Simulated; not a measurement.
# GaN: a trial structure relaxed, part 2 of 2

The task: take a trial cell of GaN to zero force and stress.

DFT PBE, scalar-relativistic, plane waves, PAW. Earlier steps stand in the parts before.

## Step 4: Final relaxation

The end of the coarse run is made exact in the group found at a tolerance of 0.06 Å and reduced to its primitive cell, now 2 atoms.

input.yaml

```yaml
crystal:
  lattice:
    - [0.0, 2.1337343016, 2.1337343016]
    - [2.1337343016, 0.0, 2.1337343016]
    - [2.1337343016, 2.1337343016, 0.0]
  atoms:
    - { symbol: Ga, position: [0.5, 0.5, 0.5] }
    - { symbol: "N", position: [0.0, 0.0, 0.0] }
basis:
  ecutwfc: 420
kpoints:
  mp_grid: { grid: [14, 14, 14] }
hamiltonian:
  xc: pbe
scf:
  occupations: { method: gaussian, width: 0.02 }
output:
  forces: true
  stress: true
  eigenvalues: true
  write_density: true
  write_potential: true
  elf: true
  volumetric_format: npy
relax:
  adjacent_minimum: "off"
  f_tol: 0.01
  max_steps: 80
  cell: { stress_tol: 0.05 }
```

On the command line:

```sh
> dft run input.yaml --threads 1 --pin off --max-ram 2560MiB --backend cpu --events-out ev --progress --plain --runs-dir out
```

Standard output, cut to the lines that bear on the results:

```text
Warning: RAYON_NUM_THREADS=1 ignored (pool sized by the plan → 1); use --threads N
[...]
Pseudopotentials: kind: paw
Pseudopotential: Ga, paw, valence charge 13, recommended cutoff 420 eV (normal), Ga.paw
Pseudopotential: N, paw, valence charge 5, recommended cutoff 420 eV (normal), N.paw
Functional definition: PBE
[...]
Crystal: 2 atoms, lattice volume = 19.429 Å³
Basis set: ecut = 420 eV, 339 PW (Γ), exchange–correlation on 48×48×48 points (8 copies of the dense FFT grid, shifted against one another)
Bands: 13, of which v1, the nominal top of the filled ones, is band 9 counted from 1 (8 counted from 0)
Symmetry: 48 space group operations
Space group: Fm-3m (ITA 225), of the structure as read, at distance tolerance 2.7e-5 Å
k-points: 104 of 2744
[...]
SCF iter   1: F=—  HF=-4166.963045 eV  |F-HF|=—  |Δ(HF+E_count)|=         —  Δρ=2.38e-3  dr2=3.79e-4  ethr=1.77e-3  ⟨swp⟩=4.6  Hψ=7026  notcnv=0
[...]
--- Stress (GPa, compression-positive) ---
        0.040836      -0.000000       0.000000
       -0.000000       0.040836      -0.000000
        0.000000      -0.000000       0.040836
  P = ⅓ Tr σ = 0.0408 GPa (0.408 kbar)
--- Band table (eV; the first three rows and the last of 104) ---
  k-point 0: bands = ["-4.3407", "-1.3920", "-1.3920", "-1.3920", "-1.3039", "-1.3039", "12.1867", "12.1867", "12.1867", "14.5711", "27.1250", "27.1250", "27.1250"]
[...]
--- Relaxed structure (2 steps of the walk, 2 accepted, 1 SCFs on fresh bases) ---
  F+E_penalty+E_count = -4166.96307738 eV   max|allowed force component| = 7.330e-30 eV/Å   (the final SCF, on the basis selected at the relaxed cell)
  cell:  # Å, volume = 19.4354 Å³
    - [6.369215041119485e-36, 2.133969304667925, 2.133969304667925]
    - [2.133969304667925, -2.547686016447795e-35, 2.133969304667925]
    - [2.133969304667925, 2.133969304667925, 5.732293537007539e-35]
  atoms:
    - { symbol: Ga, position: [0.5, 0.5, 0.5] }
    - { symbol: N, position: [-1.8804375257959914e-36, 8.69702355680646e-36, 1.1752734536224949e-36] }
```

Run time: 4.3 s. Hardware: 1 thread of Intel Xeon 6975P-C (Granite Rapids), shared host; peak memory 0.41 GiB.

Step by step:

```csv
step,energy from step 1 (eV/cell),largest force component (eV/Å),pressure (GPa),volume (Å³)
1,0.0000,0.0000,0.11,19.43
2,0.0000,0.0000,0.04,19.44
3,0.0000,0.0000,0.04,19.44
```

Step 1 is the start. Step 3 repeats the geometry before it on a plane-wave basis chosen anew for that cell, so its energy need not be comparable with the rows above.

Lengths and angles in the start's conventional setting:

|  | before | after | change |
| --- | --- | --- | --- |
| a (Å) | 4.267 | 4.268 | 0.0 % |
| b (Å) | 4.267 | 4.268 | 0.0 % |
| c (Å) | 4.267 | 4.268 | 0.0 % |
| volume (Å³/atom) | 9.71 | 9.72 | 0.0 % |
| shortest distance (Å) | 2.134 | 2.134 | 0.0 % |
| space group (0.01 Å) | Fm-3m | Fm-3m | same |

Forces and stress were held to the start's 48 operations: a distortion of lower symmetry was not tested.

The maps below are laid out on this run's own conventional cell (a, b, c = 4.268, 4.268, 4.268 Å).

Density in a lattice plane of the grid's cell (edges 4.27 and 4.27 Å, at 0.000 of the third edge), which holds Ga and N.

Ten even steps from '0' (0.18 e/Å³) to '9' (53.00 e/Å³):
```
000000000014541000000000
000000000001110000000000
000000000000000000000000
000000000000000000000000
000000000000000000000000
000000000000000000000000
000000000000000000000000
110000000000000000000001
541000000000000000000014
962000000000000000000026
541000000000000000000014
110000000000000000000001
000000000000000000000000
000000000000000000000000
000000000000000000000000
000000000000000000000000
000000000000000000000000
000000000001110000000000
000000000014541000000000
000000000026962000000000
```
Columns run along the first of these edges and rows up along the second, over one cell in 24 and 20 even steps from the bottom left corner. Atoms in the plane (fractional): Ga at (0.00, 0.50), Ga at (0.50, 1.00), N at (0.00, 0.00), N at (0.50, 0.50).

ELF in the same plane.

Ten even steps from '0' (0.02) to '9' (0.81):
```
247997421100000112479974
889996422100000122469998
999875321211111212357899
887643211222222211234678
444321112344444321112344
222211234678887643211222
111212357899999875321211
000122469998889996422100
000112479974247997421100
400012479961016997421000
000112479974247997421100
000122469998889996422100
111212357899999875321211
222211234678887643211222
444321112344444321112344
887643211222222211234678
999875321211111212357899
889996422100000122469998
247997421100000112479974
016997421000400012479961
```
Columns run along the first of these edges and rows up along the second, over one cell in 24 and 20 even steps from the bottom left corner. Atoms in the plane (fractional): Ga at (0.00, 0.50), Ga at (0.50, 1.00), N at (0.00, 0.00), N at (0.50, 0.50).

Both are smooth fields of the valence electrons: close to the nuclei they are not physical.

Maxima of ELF outside the ion cores: 0.82 in the shell around N, 0.6 Å from N.

## Step 5: Results

This closing draws on all 2 parts. Changes of volume or cell count from the first structure of part 1.

| quantity | value |
| --- | --- |
| symmetry at the end (tolerance 0.02 Å) | space group Fm-3m (No. 225) |
| conventional cell | a = 4.268 Å, b = 4.268 Å, c = 4.268 Å, α = 90.00°, β = 90.00°, γ = 90.00° |
| volume | 9.72 Å³/atom |
| energy over the elements (uncorrected; H, N, O, F and Cl as molecules) | +0.04 eV/atom |
| gap on the mesh | 0.42 eV |

The symmetry goes from space group Pmma (No. 51) to space group Fm-3m (No. 225), and the volume per atom grows by 20.1 % from the first guess. The formation energy of this structure is too near zero to say whether it is bound against the elements. No finished test with a distortion of lower symmetry is shown, so the end may be a saddle point.
